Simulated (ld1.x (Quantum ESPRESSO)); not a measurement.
# As: generating and testing a TM potential

Task: generate the file, and judge it by its errors in other configurations, its logarithmic derivatives, its ghosts and its cutoff.

Method: ld1.x (Quantum ESPRESSO) 7.5, PBE, scalar-relativistic.

### Step 1. Settings

Typed settings, in words:

```
element                 : arsenic (As, Z = 33)
type                    : norm-conserving Troullier–Martins (Kleinman–Bylander form)
frozen core             : [Ar]
valence charge          : 15
reference configuration : 3d10 4s1.5 4p3.5
partial waves           : 4p (bound): rc 1.75 bohr; 3d (bound): rc 1.25 bohr; 4s (bound): rc 1.40 bohr
local potential         : the s channel
core correction         : Bessel-smoothed model core inside 0.85 bohr
```

The nodes and maxima of the atom's own shells, from an earlier all-electron run, set the scale for the radii.

All-electron outer shells of the reference configuration (PBE, scalar-relativistic, ld1.x):

```json
{"shell": "3s", "level (eV)": "-191.17", "outermost node (bohr)": "0.25", "outermost maximum (bohr)": "0.52"}
{"shell": "3p", "level (eV)": "-134.54", "outermost node (bohr)": "0.22", "outermost maximum (bohr)": "0.52"}
{"shell": "3d", "level (eV)": "-41.48", "outermost node (bohr)": "–", "outermost maximum (bohr)": "0.47"}
{"shell": "4s", "level (eV)": "-14.94", "outermost node (bohr)": "0.73", "outermost maximum (bohr)": "1.61"}
{"shell": "4p", "level (eV)": "-5.52", "outermost node (bohr)": "0.78", "outermost maximum (bohr)": "1.97"}
```

### Step 2. Generation

As.in

```
 &input
   title='As', zed=33., rel=1, dft='PBE', iswitch=3,
   config='[Ar] 3d10 4s1.5 4p3.5',
   nld=3, rlderiv=1.90, eminld=-5.0, emaxld=5.0, deld=0.02
 /
 &inputp
   pseudotype=2, tm=.true., lloc=0,
   nlcc=.true., new_core_ps=.true., rcore=0.85,
   file_pseudopw='As.UPF', file_wfcaegen='ae.wfc', file_wfcncgen='nc.wfc', file_beta='beta', file_chi='chi'
 /
3
4P  2  1   3.50   0.00  1.75  1.75  0.0
3D  3  2  10.00   0.00  1.25  1.25  0.0
4S  1  0   1.50   0.00  1.40  1.40  0.0
 &test
   configts(1)='3d10 4s1.5 4p3.5'
 /
```

Started as:

```console
$ ld1.x < As.in > As.out
```

The output, As.out (without the banner and most projector matrices):

```text
     Program LD1 v.7.5
     --------------------------- All-electron run ----------------------------

     As
     scalar relativistic calculation

     atomic number is 33.00
     dft =PBE   lsd =0 sic =0 latt =0  beta=0.20 tr2=1.0E-14
     Exchange-correlation= PBE
                           (   1   4   3   4   0   0   0)
     mesh =1209 r(mesh) =  99.83237 a.u. xmin = -7.00 dx = 0.01250
     1 Ry =  13.60569312 eV, c = 137.03599908

     n l     nl                  e(Ry)          e(Ha)          e(eV)
     1 0     1S 1( 2.00)      -861.4339      -430.7169    -11720.4047
     2 0     2S 1( 2.00)      -109.3370       -54.6685     -1487.6054
     2 1     2P 1( 6.00)       -95.8788       -47.9394     -1304.4970
     3 0     3S 1( 2.00)       -14.0507        -7.0253      -191.1689
     3 1     3P 1( 6.00)        -9.8883        -4.9442      -134.5373
     3 2     3D 1(10.00)        -3.0490        -1.5245       -41.4840
     4 0     4S 1( 1.50)        -1.0982        -0.5491       -14.9421
     4 1     4P 1( 3.50)        -0.4059        -0.2030        -5.5231

     final scf error:  6.9E-15 reached in  36 iterations

     Etot =   -4521.272907 Ry,   -2260.636453 Ha,  -61515.051693 eV

     Ekin =    4608.312096 Ry,    2304.156048 Ha,   62699.280188 eV
     Encl =  -10896.190129 Ry,   -5448.095065 Ha, -148250.219109 eV
     Eh   =    1933.761956 Ry,     966.880978 Ha,   26310.171743 eV
     Exc  =    -167.156829 Ry,     -83.578414 Ha,   -2274.284515 eV

     normalization and overlap integrals

     s(1S/1S) =  1.000000  <r> =   0.0455  <r2> =    0.0028  r(max) =   0.0296
     s(2S/2S) =  1.000000  <r> =   0.2028  <r2> =    0.0485  r(max) =   0.1701
     s(2P/2P) =  1.000000  <r> =   0.1772  <r2> =    0.0385  r(max) =   0.1358
     s(3S/3S) =  1.000000  <r> =   0.5982  <r2> =    0.4124  r(max) =   0.5239
     s(3P/3P) =  1.000000  <r> =   0.6171  <r2> =    0.4475  r(max) =   0.5239
     s(3D/3D) =  1.000000  <r> =   0.6775  <r2> =    0.5805  r(max) =   0.4740
     s(4S/4S) =  1.000000  <r> =   1.9278  <r2> =    4.2816  r(max) =   1.6136
     s(4P/4P) =  1.000000  <r> =   2.5175  <r2> =    7.5159  r(max) =   1.9709

     ------------------------ End of All-electron run ------------------------

     --------------------- Generating NC pseudopotential ---------------------

      Generating local pot.: lloc=0, matching radius rcloc =   1.4000

      Computing core charge for nlcc:

       r > 0.85 : true rho core
      Core charge pseudized with two Bessel functions
      Integrated core pseudo-charge :   9.92

      Wfc   4P  rcut= 1.739  Using Troullier-Martins method

      Wfc   3D  rcut= 1.257  Using Troullier-Martins method

     ------------------- End of pseudopotential generation -------------------

     [... the all-electron block is printed once more ...]


     Computing logarithmic derivative in   1.91030
     Computing logarithmic derivative in   1.91030
     Computing the partial wave expansion
       no projector for channel:   0
     R is outside the sphere for l=    1 j= 0.00
     R is outside the sphere for l=    2 j= 0.00

     ---------------------- Testing the pseudopotential ----------------------

     As
     scalar relativistic calculation

     atomic number is 33.00   valence charge is 15.00
     dft =PBE   lsd =0 sic =0 latt =0  beta=0.20 tr2=1.0E-14
     mesh =1209 r(mesh) =  99.83237 xmin = -7.00 dx = 0.01250

     n l     nl             e AE (Ry)        e PS (Ry)    De AE-PS (Ry)
     3 2     3D   1(10.00)       -3.04902       -3.04903        0.00001
     1 0     4S   1( 1.50)       -1.09822       -1.09822        0.00000
     2 1     4P   1( 3.50)       -0.40594       -0.40594       -0.00000

     eps = 3.9E-15  iter = 13

     Etot =   -4521.272907 Ry,   -2260.636453 Ha,  -61515.051693 eV
     Etotps =  -241.317834 Ry,    -120.658917 Ha,   -3283.296393 eV

     Ekin =     245.191002 Ry,     122.595501 Ha,    3335.993526 eV
     Encl =    -322.545366 Ry,    -161.272683 Ha,   -4388.453270 eV
     Ehrt =     186.087071 Ry,      93.043536 Ha,    2531.843589 eV
     Ecxc =     -60.269424 Ry,     -30.134712 Ha,    -820.007288 eV
     (Ecc =     -25.812401 Ry,     -12.906201 Ha,    -351.195609 eV)
     Epseu=    -289.781117 Ry,    -144.890558 Ha,   -3942.672950 eV

     ---------------------- End of pseudopotential test ----------------------
```

Wall time 2.6 s (1 thread of Neoverse-V1, shared host). This counts the later configuration tests of the new file too.

All-electron and pseudo partial waves u(r) = r·R(r), from the program's wave files:

| r (bohr) | 4p AE | 4p PS |
| --- | --- | --- |
| 0.088 | 0.1669 | 0.0026 |
| 0.175 | 0.0888 | 0.0104 |
| 0.262 | -0.0989 | 0.0233 |
| 0.350 | -0.2368 | 0.0416 |
| 0.438 | -0.2852 | 0.0653 |
| 0.525 | -0.2604 | 0.0939 |
| 0.612 | -0.1892 | 0.1277 |
| 0.700 | -0.0925 | 0.1670 |
| 0.788 | 0.0135 | 0.2110 |
| 0.875 | 0.1177 | 0.2586 |
| 0.962 | 0.2156 | 0.3093 |
| 1.050 | 0.3053 | 0.3624 |
| 1.138 | 0.3843 | 0.4158 |
| 1.225 | 0.4514 | 0.4670 |
| 1.312 | 0.5080 | 0.5146 |
| 1.400 | 0.5554 | 0.5575 |
| 1.487 | 0.5931 | 0.5936 |
| 1.575 | 0.6230 | 0.6230 |
| 1.662 | 0.6450 | 0.6450 |
| 1.750 | 0.6606 | 0.6606 |
| 1.838 | 0.6703 | 0.6703 |
| 1.925 | 0.6748 | 0.6748 |
| 2.012 | 0.6749 | 0.6749 |
| 2.100 | 0.6712 | 0.6712 |
| 2.188 | 0.6642 | 0.6642 |
| 2.275 | 0.6545 | 0.6545 |

(Part 1 of 2 ends here.)
